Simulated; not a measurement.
# Sn2SeS: the cell at several levels of theory, part 2 of 2

The system is Sn2SeS, ordered on the rocksalt lattice (R-3m) with 4 atoms a cell, a generated structure that needn't be the ground state.

Plane waves. Earlier steps stand in the parts before.

**3. Relaxation with r2SCAN**

It starts from the cell of step 2.

Contents of input.yaml:

```yaml
crystal:
  lattice:
    - [2.1054097105, 1.2155588631, 6.8655625347]
    - [-2.1054097105, 1.2155588631, 6.8655625347]
    - [0.0, -2.4311177262, 6.8655625347]
  atoms:
    - { symbol: S, position: [1.0, 0.0, 0.0] }
    - { symbol: Se, position: [0.5, 0.5, 0.5] }
    - { symbol: Sn, position: [0.2533951362, 0.2533951362, 0.2533951362] }
    - { symbol: Sn, position: [0.7466048638, 0.7466048638, 0.7466048638] }
kpoints:
  mp_grid: { grid: [6, 6, 6] }
hamiltonian:
  xc: r2scan
scf:
  occupations: { method: fermi_dirac, width: 0.02 }
relax:
  f_tol: 0.005
  cell: {}
output:
  write_density: true
  write_potential: true
  elf: true
  volumetric_format: npy
```

Launch:

```sh
> dft run input.yaml --threads 2 --pin off --max-ram 2211MiB --backend cpu --events-out ev --progress --plain --runs-dir out
```

Standard output:

```text
Warning: RAYON_NUM_THREADS=2 ignored (pool sized by the plan → 2); use --threads N
basis.fft_grid_basis auto: the FFT boxes are laid along the combinations [[1, -1, 0], [0, 1, 0], [0, -1, 1]] of the cell's own vectors, 4.211, 7.283 and 4.211 Å long. The dense box has 32×54×32 points. Along the cell's own vectors, as sized, it would have 54×54×54, 2.85 times as many. Of the 12 symmetry operations that the crystal satisfies within crystal.symmetry.tolerance (time reversal apart; of a slab, those that keep its plane) the dense box along the cell's own vectors carries 12, and the one as laid loses 8 of those. basis.fft_grid_basis: typed keeps the cell's own vectors: state it where this run's energies or levels are differenced outside the engine with another run's, or held beside a run that keeps those vectors. Those combinations have planes normal to reciprocal vector 3, as the cell's own vectors have. Each planar average written beside output.write_density, output.write_potential has a row for each plane of the box: 32. The volumetric files lie along those combinations, not along the cell's own vectors: a cube or XSF file states them, and fields.json those of NumPy files.
Engine: dft, x86_64-unknown-linux-gnu
Pseudopotentials: kind: paw
Pseudopotential: S, paw, valence charge 6, recommended cutoff 500 eV (meta_gga), S.paw
Pseudopotential: Se, paw, valence charge 16, recommended cutoff 500 eV (meta_gga), Se.paw
Pseudopotential: Sn, paw, valence charge 14, recommended cutoff 500 eV (meta_gga), Sn.paw
Functional definition: r2SCAN
  parameter k0 = 0.174
  parameter k1 = 0.065
  parameter a1 = 4.9479
  exchange = r2scan_x(k0 = k0, k1 = k1, a1 = a1)
  correlation = r2scan_c
Crystal: 4 atoms, lattice volume = 105.424 Å³
Basis set: ecut = 500 eV, 2713 PW (Γ), FFT grids on a1−a2, a2, −a2+a3, exchange–correlation on 128×216×128 points (64 copies of the dense FFT grid, shifted against one another)
Bands: 30, of which v1, the nominal top of the filled ones, is band 25 counted from 1 (24 counted from 0)
Symmetry: 12 space group operations
Space group: R-3m (ITA 166), of the structure as read, at distance tolerance 4.7e-5 Å
k-points: 32 of 216
Non-local potential: S, projectors of the file, l = 0: 2, l = 1: 2, l = 2: 2
Non-local potential: Se, projectors of the file, l = 0: 2, l = 1: 2, l = 2: 3, l = 3: 1
Non-local potential: Sn, projectors of the file, l = 0: 2, l = 1: 2, l = 2: 2, l = 3: 2
PAW form: soft (Blöchl's): semilocal exchange-correlation on the pseudo side does not see the compensation charge
PAW frozen core: S, regenerated for the run's functional (the file was generated under x = pbe(κ = 0.804, μ = 0.2195149727645171), c = pbe(β = 0.06672455060314922))
PAW frozen core: Se, regenerated for the run's functional (the file was generated under x = pbe(κ = 0.804, μ = 0.2195149727645171), c = pbe(β = 0.06672455060314922))
PAW frozen core: Sn, regenerated for the run's functional (the file was generated under x = pbe(κ = 0.804, μ = 0.2195149727645171), c = pbe(β = 0.06672455060314922))
PAW one-centre angular grid: S, 302 points (default); XC on 160 Gauss nodes
PAW one-centre angular grid: Se, 590 points (default); XC on 160 Gauss nodes
PAW one-centre angular grid: Sn, 590 points (default); XC on 249 of its mesh's 2787 points in the sphere
Initial density: superposition of atomic densities (neutral atoms: chi_scale 0, normalization atom), corrected by the library's trained network
Initial wavefunctions: pseudopotential atomic-orbital guess
Functional: x = r2scan, c = r2scan; τ floored in thin density (d = 2e-4 eV/Å³)
SCF iter   1: F=—  HF=-18462.798558 eV  |F-HF|=—  |Δ(HF+E_count)|=         —  Δρ=4.51e-3  dr2=1.87e-2  dr2_τ=3.49e-3  ethr=1.77e-3  ⟨swp⟩=7.7  Hψ=4332  notcnv=0
preconditioner: auto → Resta (q_TF=auto, 2.409 Å⁻¹)  ε∞=2.8  [insulator: Δε(μ)=0.407 eV  Ē_g=17.082 eV  σ=0.020 eV  W_gap=1.00  n_scr=28 (ndim 8)  ℏωp=22.9 eV  f_vac=0.005  D(μ)=0.00/eV (n_scr^D=0)  ε∞_Penn≈2.8]
SCF iter   2: F=—  HF=-18462.814623 eV  |F-HF|=—  |Δ(HF+E_count)|=   1.61e-2  Δρ=2.18e-3  dr2=5.06e-3  dr2_τ=1.61e-4  ethr=3.73e-5  ⟨swp⟩=2.2  Hψ=2157  notcnv=0  defer=27
SCF iter   3: F=—  HF=-18462.814409 eV  |F-HF|=—  |Δ(HF+E_count)|=   2.14e-4  Δρ=9.14e-4  dr2=9.09e-4  dr2_τ=4.37e-5  ethr=1.01e-5  ⟨swp⟩=2.0  Hψ=1252  notcnv=0  defer=27
SCF iter   4: F=—  HF=-18462.814381 eV  |F-HF|=—  |Δ(HF+E_count)|=   2.78e-5  Δρ=2.23e-4  dr2=4.84e-5  dr2_τ=3.07e-6  ethr=1.82e-6  ⟨swp⟩=2.1  Hψ=1107  notcnv=0  defer=27
SCF iter   5: F=—  HF=-18462.814392 eV  |F-HF|=—  |Δ(HF+E_count)|=   1.10e-5  Δρ=6.63e-5  dr2=4.14e-6  dr2_τ=1.67e-7  ethr=9.68e-8  ⟨swp⟩=3.0  Hψ=1580  notcnv=0  defer=27
SCF iter   6: F=—  HF=-18462.814394 eV  |F-HF|=—  |Δ(HF+E_count)|=   2.11e-6  Δρ=1.97e-5  dr2=2.96e-7  dr2_τ=1.20e-8  ethr=8.27e-9  ⟨swp⟩=2.0  Hψ=1189  notcnv=0  defer=27
SCF iter   7: F=-18462.814395 eV  HF=-18462.814395 eV  |F-HF|=7.80e-9  |Δ(HF+E_count)|=   2.35e-7  Δρ=3.27e-6  dr2=1.35e-8  dr2_τ=1.50e-9  ethr=2.00e-10  ⟨swp⟩=8.9  Hψ=6262  notcnv=0
SCF 1 converged in 7 iterations: F = -18462.814395 eV  dr2 = 1.35e-8
relax step   1: F+E_penalty+E_count = -18462.81439460 eV  Δ(F+E_penalty+E_count) = +0.000e0 eV  max|allowed force component| = 1.750e-2 eV/Å  Δτ_max = 0.0000 Å  P = -1.199 GPa  Ω = 105.424 Å³  (7 SCF iters, dr2 threshold 1.00e-7 eV, accepted)
Crystal: 4 atoms, lattice volume = 101.819 Å³
Basis set: ecut = 500 eV, 2587 PW (Γ), FFT grids on a1−a2, a2, −a2+a3, exchange–correlation on 128×216×128 points (64 copies of the dense FFT grid, shifted against one another)
Initial density: handed on by an earlier stage of this run
Initial wavefunctions: those handed on with the density
iter 1 solved again at ethr=1.48e-5 eV; its pass at ethr=3.10e-3 eV (dr2=7.40e-3 eV) is discarded
SCF iter   1: F=—  HF=-18462.790621 eV  |F-HF|=—  |Δ(HF+E_count)|=         —  Δρ=1.70e-3  dr2=7.14e-3  dr2_τ=7.72e-3  ethr=1.48e-5  ⟨swp⟩=1.8  Hψ=5352  notcnv=0
preconditioner: auto → Resta (q_TF=auto, 2.423 Å⁻¹)  ε∞=2.8  [insulator: Δε(μ)=0.561 eV  Ē_g=17.198 eV  σ=0.020 eV  W_gap=1.00  n_scr=28 (ndim 8)  ℏωp=23.3 eV  f_vac=0.002  D(μ)=0.00/eV (n_scr^D=0)  ε∞_Penn≈2.8]
SCF iter   2: F=—  HF=-18462.820574 eV  |F-HF|=—  |Δ(HF+E_count)|=   3.00e-2  Δρ=6.51e-4  dr2=6.70e-4  dr2_τ=8.65e-5  ethr=1.43e-5  ⟨swp⟩=4.0  Hψ=2094  notcnv=0
SCF iter   3: F=—  HF=-18462.820455 eV  |F-HF|=—  |Δ(HF+E_count)|=   1.19e-4  Δρ=3.81e-4  dr2=2.12e-4  dr2_τ=1.82e-6  ethr=1.34e-6  ⟨swp⟩=2.0  Hψ=1720  notcnv=0
SCF iter   4: F=—  HF=-18462.820464 eV  |F-HF|=—  |Δ(HF+E_count)|=   8.97e-6  Δρ=9.27e-5  dr2=1.46e-5  dr2_τ=2.43e-7  ethr=4.24e-7  ⟨swp⟩=2.3  Hψ=1761  notcnv=0
SCF iter   5: F=—  HF=-18462.820463 eV  |F-HF|=—  |Δ(HF+E_count)|=   7.66e-7  Δρ=4.18e-5  dr2=2.27e-6  dr2_τ=1.02e-7  ethr=2.92e-8  ⟨swp⟩=2.0  Hψ=1760  notcnv=0
SCF iter   6: F=—  HF=-18462.820463 eV  |F-HF|=—  |Δ(HF+E_count)|=   7.91e-8  Δρ=1.89e-5  dr2=5.69e-7  dr2_τ=1.84e-8  ethr=8.00e-10  ⟨swp⟩=9.5  Hψ=7671  notcnv=0
SCF iter   7: F=-18462.820463 eV  HF=-18462.820463 eV  |F-HF|=6.42e-9  |Δ(HF+E_count)|=   3.01e-8  Δρ=4.87e-6  dr2=3.10e-8  dr2_τ=1.13e-9  ethr=8.00e-10  ⟨swp⟩=9.2  Hψ=6065  notcnv=0
SCF 2 converged in 7 iterations: F = -18462.820463 eV  dr2 = 3.10e-8
relax step   2: F+E_penalty+E_count = -18462.82046297 eV  Δ(F+E_penalty+E_count) = -6.068e-3 eV  max|allowed force component| = 4.706e-2 eV/Å  Δτ_max = 0.0062 Å  P = +0.721 GPa  Ω = 101.819 Å³  energy of the carried Pulay correction = +2.087e-4 eV  (7 SCF iters, dr2 threshold 4.00e-7 eV, accepted)
Crystal: 4 atoms, lattice volume = 103.120 Å³
Basis set: ecut = 500 eV, 2647 PW (Γ), FFT grids on a1−a2, a2, −a2+a3, exchange–correlation on 128×216×128 points (64 copies of the dense FFT grid, shifted against one another)
iter 1 solved again at ethr=2.89e-6 eV; its pass at ethr=3.10e-3 eV (dr2=1.45e-3 eV) is discarded
SCF iter   1: F=—  HF=-18462.818143 eV  |F-HF|=—  |Δ(HF+E_count)|=         —  Δρ=7.42e-4  dr2=1.19e-3  dr2_τ=1.89e-3  ethr=2.89e-6  ⟨swp⟩=2.0  Hψ=5244  notcnv=0
preconditioner: auto → Resta (q_TF=auto, 2.418 Å⁻¹)  ε∞=2.8  [insulator: Δε(μ)=0.483 eV  Ē_g=17.135 eV  σ=0.020 eV  W_gap=1.00  n_scr=28 (ndim 8)  ℏωp=23.1 eV  f_vac=0.006  D(μ)=0.00/eV (n_scr^D=0)  ε∞_Penn≈2.8]
SCF iter   2: F=—  HF=-18462.823458 eV  |F-HF|=—  |Δ(HF+E_count)|=   5.31e-3  Δρ=2.79e-4  dr2=1.87e-4  dr2_τ=1.46e-5  ethr=2.38e-6  ⟨swp⟩=3.1  Hψ=1828  notcnv=0
SCF iter   3: F=—  HF=-18462.823423 eV  |F-HF|=—  |Δ(HF+E_count)|=   3.53e-5  Δρ=1.67e-4  dr2=4.11e-5  dr2_τ=6.60e-7  ethr=3.73e-7  ⟨swp⟩=2.2  Hψ=1232  notcnv=0
SCF iter   4: F=—  HF=-18462.823424 eV  |F-HF|=—  |Δ(HF+E_count)|=   1.72e-6  Δρ=5.11e-5  dr2=5.89e-6  dr2_τ=2.05e-7  ethr=8.22e-8  ⟨swp⟩=2.2  Hψ=1197  notcnv=0
SCF iter   5: F=—  HF=-18462.823425 eV  |F-HF|=—  |Δ(HF+E_count)|=   4.63e-7  Δρ=1.81e-5  dr2=6.93e-7  dr2_τ=1.14e-8  ethr=1.18e-8  ⟨swp⟩=2.1  Hψ=1223  notcnv=0
SCF iter   6: F=-18462.823425 eV  HF=-18462.823425 eV  |F-HF|=4.62e-8  |Δ(HF+E_count)|=   5.37e-8  Δρ=9.21e-6  dr2=1.02e-7  dr2_τ=2.83e-9  ethr=8.00e-10  ⟨swp⟩=8.9  Hψ=6026  notcnv=0
SCF 3 converged in 6 iterations: F = -18462.823425 eV  dr2 = 1.02e-7
  Residual-converged pass: ⟨swp⟩=1.0  Hψ=1089  notcnv=0  max |occ|·‖R‖ = 7.0e-9 eV (tolerance 1.0e-8 eV)  dr2=1.02e-7  dr2_τ=2.83e-9  dr2_onsite=1.86e-8  max |Δocc| = 3.6e-15
relax step   3: F+E_penalty+E_count = -18462.82342479 eV  Δ(F+E_penalty+E_count) = -2.962e-3 eV  max|allowed force component| = 1.376e-2 eV/Å  Δτ_max = 0.0067 Å  P = -0.018 GPa  Ω = 103.120 Å³  energy of the carried Pulay correction = +1.325e-4 eV  (6 SCF iters, dr2 threshold 4.00e-7 eV, accepted)
[... 11 lines left out ...]
relax step   4: F+E_penalty+E_count = -18462.82344453 eV  Δ(F+E_penalty+E_count) = -1.974e-5 eV  max|allowed force component| = 5.898e-3 eV/Å  Δτ_max = 0.0024 Å  P = -0.010 GPa  Ω = 103.111 Å³  energy of the carried Pulay correction = +1.331e-4 eV  (7 SCF iters, dr2 threshold 1.18e-8 eV, accepted)
[... 11 lines left out ...]
relax step   5: F+E_penalty+E_count = -18462.82345066 eV  Δ(F+E_penalty+E_count) = -6.131e-6 eV  max|allowed force component| = 2.009e-5 eV/Å  Δτ_max = 0.0007 Å  P = +0.000 GPa  Ω = 103.090 Å³  energy of the carried Pulay correction = +1.343e-4 eV  (7 SCF iters, dr2 threshold 2.17e-9 eV, accepted)
Initial wavefunctions: pseudopotential atomic-orbital guess (no wavefunctions were taken with the density)
iter 1 solved again at ethr=1.78e-7 eV; its pass at ethr=3.10e-3 eV (dr2=8.89e-5 eV) is discarded
SCF iter   1: F=—  HF=-18462.823327 eV  |F-HF|=—  |Δ(HF+E_count)|=         —  Δρ=9.54e-6  dr2=8.04e-9  dr2_τ=5.16e-8  ethr=1.78e-7  ⟨swp⟩=3.2  Hψ=6705  notcnv=0
eigensolver tolerance schedule: the retry pair's looser diagonalisation over-reported the residual by 11066.23 of it (diagonalisation noise at 1.74 of the residual, at the tolerance the schedule requests for it); recorded, not acted on — ethr = c·dr2/N_el stays at c = 1.0e-1
preconditioner: auto → Resta (q_TF=auto, 2.418 Å⁻¹)  ε∞=2.8  [insulator: Δε(μ)=0.496 eV  Ē_g=17.142 eV  σ=0.020 eV  W_gap=1.00  n_scr=28 (ndim 8)  ℏωp=23.1 eV  f_vac=0.005  D(μ)=0.00/eV (n_scr^D=0)  ε∞_Penn≈2.8]
SCF iter   2: F=—  HF=-18462.823326 eV  |F-HF|=—  |Δ(HF+E_count)|=   5.55e-7  Δρ=5.06e-6  dr2=2.67e-9  dr2_τ=4.67e-9  ethr=1.61e-11  ⟨swp⟩=3.3  Hψ=2274  notcnv=0
SCF iter   3: F=—  HF=-18462.823326 eV  |F-HF|=—  |Δ(HF+E_count)|=   2.52e-8  Δρ=8.86e-7  dr2=6.28e-10  dr2_τ=1.04e-10  ethr=5.35e-12  ⟨swp⟩=2.0  Hψ=1600  notcnv=0
SCF iter   4: F=—  HF=-18462.823326 eV  |F-HF|=—  |Δ(HF+E_count)|=  1.02e-10  Δρ=3.02e-7  dr2=5.11e-11  dr2_τ=5.40e-12  ethr=1.26e-12  ⟨swp⟩=3.0  Hψ=1599  notcnv=0
SCF iter   5: F=-18462.823326 eV  HF=-18462.823326 eV  |F-HF|=2.18e-11  |Δ(HF+E_count)|=  2.91e-11  Δρ=9.92e-8  dr2=1.06e-11  dr2_τ=9.97e-13  ethr=1.00e-12  ⟨swp⟩=6.5  Hψ=4402  notcnv=0
SCF 6 converged in 5 iterations: F = -18462.823326 eV  dr2 = 1.06e-11
relax step   6: F+E_penalty+E_count = -18462.82332619 eV  Δ(F+E_penalty+E_count) = +1.245e-4 eV  max|allowed force component| = 3.570e-5 eV/Å  Δτ_max = 0.0000 Å  P = -0.001 GPa  Ω = 103.090 Å³  stress off target by 7.42e-4 GPa  SCF on the basis re-selected at this cell (its energy is not comparable with the rows above)  (5 SCF iters)
basis re-selected at this cell: Δ(F+E_penalty+E_count) = +1.245e-4 eV, ΔP = -0.001 GPa vs the last step (what re-selecting the basis moved, of the pressure what is left beyond the Pulay correction that the steps carried, after the strain that the cell walked since its last selection, with what the two solves' SCF thresholds leave and, on support functions, any second-order correction that the steps lacked; it is no measure of the basis error at this ecutwfc). This SCF's stress stands 7.42e-4 GPa from its target on what of the cell is left free (relax.cell.stress_tol is 5.00e-2 GPa) and its largest allowed force component is 3.57e-5 eV/Å (relax.f_tol is 5.00e-3 eV/Å): within both
SCF converged after 5 iterations
Free energy (F): -18462.823326 eV
Harris-Foulkes:  -18462.823326 eV  (|F-HF|=2.18e-11)
Internal energy: -18462.823326 eV  (E = F + TS)
E sigma→0 (E₀):  -18462.823326 eV
Entropy (-TS):   -0.000000 eV (-0.000 meV/atom)
Fermi energy:    9.297012 eV
--- Per-component energies (eV) ---
  E_band       = -612.003289
  E_kinetic    = 593.625114
  E_local      = -4589.116387  (includes V_loc(G=0)·N_el)
  E_nonlocal   = -633.784541
  E_hartree    = 2458.482958
  E_xc         = -941.550751
  E_vxc        = -410.912114  (∫ρ·V_xc dr)
  E_paw        = -10844.025873  (= ΣΔE_a)
  E_vpaw       = -511.537270  (= ΣTr[D̂ρ^β])
  E_aug_tail   = -0.000210  (compensation charges beyond the density's cutoff)
  E_vtau       = 22.756225  (kinetic-family band-sum trace: ∫τ·v_τ [+ j·A + Jᵃ·Aᵃ] dr)
  E_ewald      = -4506.049739
  E_core_change = -0.403897  (= ΣΔE_core)
  E_smearing   = -0.000000  (= −TS)
  E_closure    = 0.000000  (closes the sum)
  Σ components = -18462.823326   (vs F -18462.823326, Δ=0.00e0)
--- Forces (eV/Å), atoms counted from 1 ---
  atom   1  S      0.00000000    -0.00000000    -0.00000000
  atom   2  Se     0.00000000    -0.00000000     0.00000000
  atom   3  Sn    -0.00000000    -0.00000000     0.00003570
  atom   4  Sn     0.00000000     0.00000000    -0.00003570
  max |Σ_I F_I| component: 6.56e-31 eV/Å
--- Stress (GPa, compression-positive) ---
       -0.000742       0.000000       0.000000
        0.000000      -0.000742       0.000000
        0.000000       0.000000      -0.000705
  P = ⅓ Tr σ = -0.0007 GPa (-0.007 kbar)
--- Band table (eV; the first three rows and the last of 32) ---
  k-point 0: bands = ["-39.7782", "-39.7779", "-39.7779", "-39.7676", "-39.7676", "-13.5954", "-13.5954", "-13.5898", "-13.5898", "-13.5866", "-13.5841", "-13.5819", "-13.5819", "-13.5699", "-13.5699", "-5.7830", "-4.7212", "0.3797", "3.9123", "6.0259", "6.0259", "6.2133", "6.6450", "6.6450", "9.0471", "9.5477", "10.2662", "10.2662", "13.6743", "13.6743"]
  k-point 1: bands = ["-39.7782", "-39.7779", "-39.7779", "-39.7676", "-39.7676", "-13.5991", "-13.5909", "-13.5902", "-13.5866", "-13.5860", "-13.5834", "-13.5814", "-13.5810", "-13.5737", "-13.5708", "-5.5861", "-4.6226", "0.6723", "2.8837", "5.0110", "5.7924", "6.0843", "6.3231", "7.3936", "7.9133", "10.2969", "10.8874", "11.4769", "12.6138", "13.0535"]
  k-point 2: bands = ["-39.7782", "-39.7779", "-39.7779", "-39.7676", "-39.7675", "-13.6062", "-13.5961", "-13.5902", "-13.5851", "-13.5824", "-13.5818", "-13.5769", "-13.5750", "-13.5743", "-13.5718", "-5.0806", "-4.4576", "1.1954", "1.6744", "3.6401", "5.3832", "5.6802", "5.8479", "6.8723", "7.4773", "10.7094", "11.6331", "11.8772", "12.5432", "12.6227"]
  k-point 31: bands = ["-39.7782", "-39.7779", "-39.7779", "-39.7676", "-39.7676", "-13.5915", "-13.5915", "-13.5897", "-13.5897", "-13.5858", "-13.5847", "-13.5805", "-13.5805", "-13.5752", "-13.5752", "-5.3698", "-5.2859", "1.8288", "1.9342", "6.0273", "6.0273", "6.5757", "6.5757", "7.7711", "7.8289", "11.3080", "11.3263", "11.4206", "11.4206", "11.6842"]
--- Relaxed structure (5 steps of the walk, 5 accepted, 1 SCFs on fresh bases) ---
  F+E_penalty+E_count = -18462.82332619 eV   max|allowed force component| = 3.570e-5 eV/Å   (the final SCF, on the basis selected at the relaxed cell)
  cell:  # Å, volume = 103.0901 Å³
    - [2.0901548231929787, 1.2067514498184615, 6.811917049402063]
    - [-2.0901548231929787, 1.2067514498184615, 6.811917049402063]
    - [2.808502588473866e-33, -2.413502899636923, 6.811917049402063]
  atoms:
    - { symbol: S, position: [1.0, 5.551115123125783e-17, 0.0] }
    - { symbol: Se, position: [0.5, 0.5, 0.5] }
    - { symbol: Sn, position: [0.25333887623115187, 0.25333887623115187, 0.25333887623115187] }
    - { symbol: Sn, position: [0.7466611237688482, 0.7466611237688482, 0.7466611237688482] }
```

Wall time 94 s (2 threads of Intel Xeon at 2.50GHz (Skylake/Cascade Lake), shared host); peak memory 0.76 GiB.

Step by step:

| step | energy change (meV/atom) | largest force (eV/Å) | pressure (GPa) | volume (Å³/atom) |
| --- | --- | --- | --- | --- |
| 1 | 0.0 | 0.0175 | -1.20 | 26.356 |
| 2 | -1.5 | 0.0471 | 0.72 | 25.455 |
| 3 | -2.3 | 0.0138 | -0.02 | 25.780 |
| 4 | -2.3 | 0.0059 | -0.01 | 25.778 |
| 5 | -2.3 | 0.0000 | 0.00 | 25.773 |
| 6 | -2.2 | 0.0000 | 0.00 | 25.773 |

The table lists every geometry solved, with passes on a fresh basis, whose energies don't compare exactly with the rows above.

|  | before | after | change |
| --- | --- | --- | --- |
| a (Å) | 4.211 | 4.180 | -0.72 % |
| c (Å) | 20.597 | 20.436 | -0.78 % |
| volume (Å³/atom) | 26.356 | 25.773 | -2.21 % |
| shortest distance (Å) | 2.936 | 2.915 | -0.72 % |
| space group | R-3m | R-3m | same |

Axes a, b and c in the maps are those of this run's conventional cell (a, b, c = 4.180, 4.180, 20.436 Å).

Density in a lattice plane of the grid's cell (edges 4.18 and 20.44 Å, at 0.000 of the third edge), which holds S and Se and Sn.

Ten even steps from ' ' (-0.03 e/Å³) to '@' (37.84 e/Å³):
```
            
            
            
            
==          
            
            
            
            
@@          
            
            
            
            
==          
            
            
            
            
            
```
Columns run along the first of these edges and rows up along the second, over one cell in 6 and 20 even steps from the bottom left corner. Atoms in the plane (fractional): S at (0.00, 0.00), Se at (0.00, 0.50), Sn at (0.00, 0.25), Sn at (0.00, 0.75).

ELF in the same plane.

Ten even steps from '0' (0.00) to '9' (0.81):
```
972327
002320
016861
434743
033033
433633
004740
002320
983338
196069
983338
002320
004740
433633
033033
434743
016861
002320
972327
095059
```
Columns run along the first of these edges and rows up along the second, over one cell in 6 and 20 even steps from the bottom left corner. Atoms in the plane (fractional): S at (0.00, 0.00), Se at (0.00, 0.50), Sn at (0.00, 0.25), Sn at (0.00, 0.75).

Both are smooth fields of the valence electrons: close to the nuclei they are not physical.

Outside the cores ELF peaks at 0.86 in the shell around S, 0.8 Å from S; 0.80 in the shell around Se, 0.9 Å from Se.

**4. All levels compared**

This closing draws on all 2 parts.

```
 level  a (Å)   c (Å)  volume (Å³/atom)  space group  SCF geometries
   PBE  4.211  20.597            26.356         R-3m               9
r2SCAN  4.180  20.436            25.773         R-3m               6
```

In words: From the start to the first minimum the volume moved by +44.4 %. The volume runs from r2SCAN (least) to PBE (most), a spread of 2.3 %, or 0.7 % in length if all axes shared it alike. The meshes differ: PBE 8×8×8, r2SCAN 6×6×6.
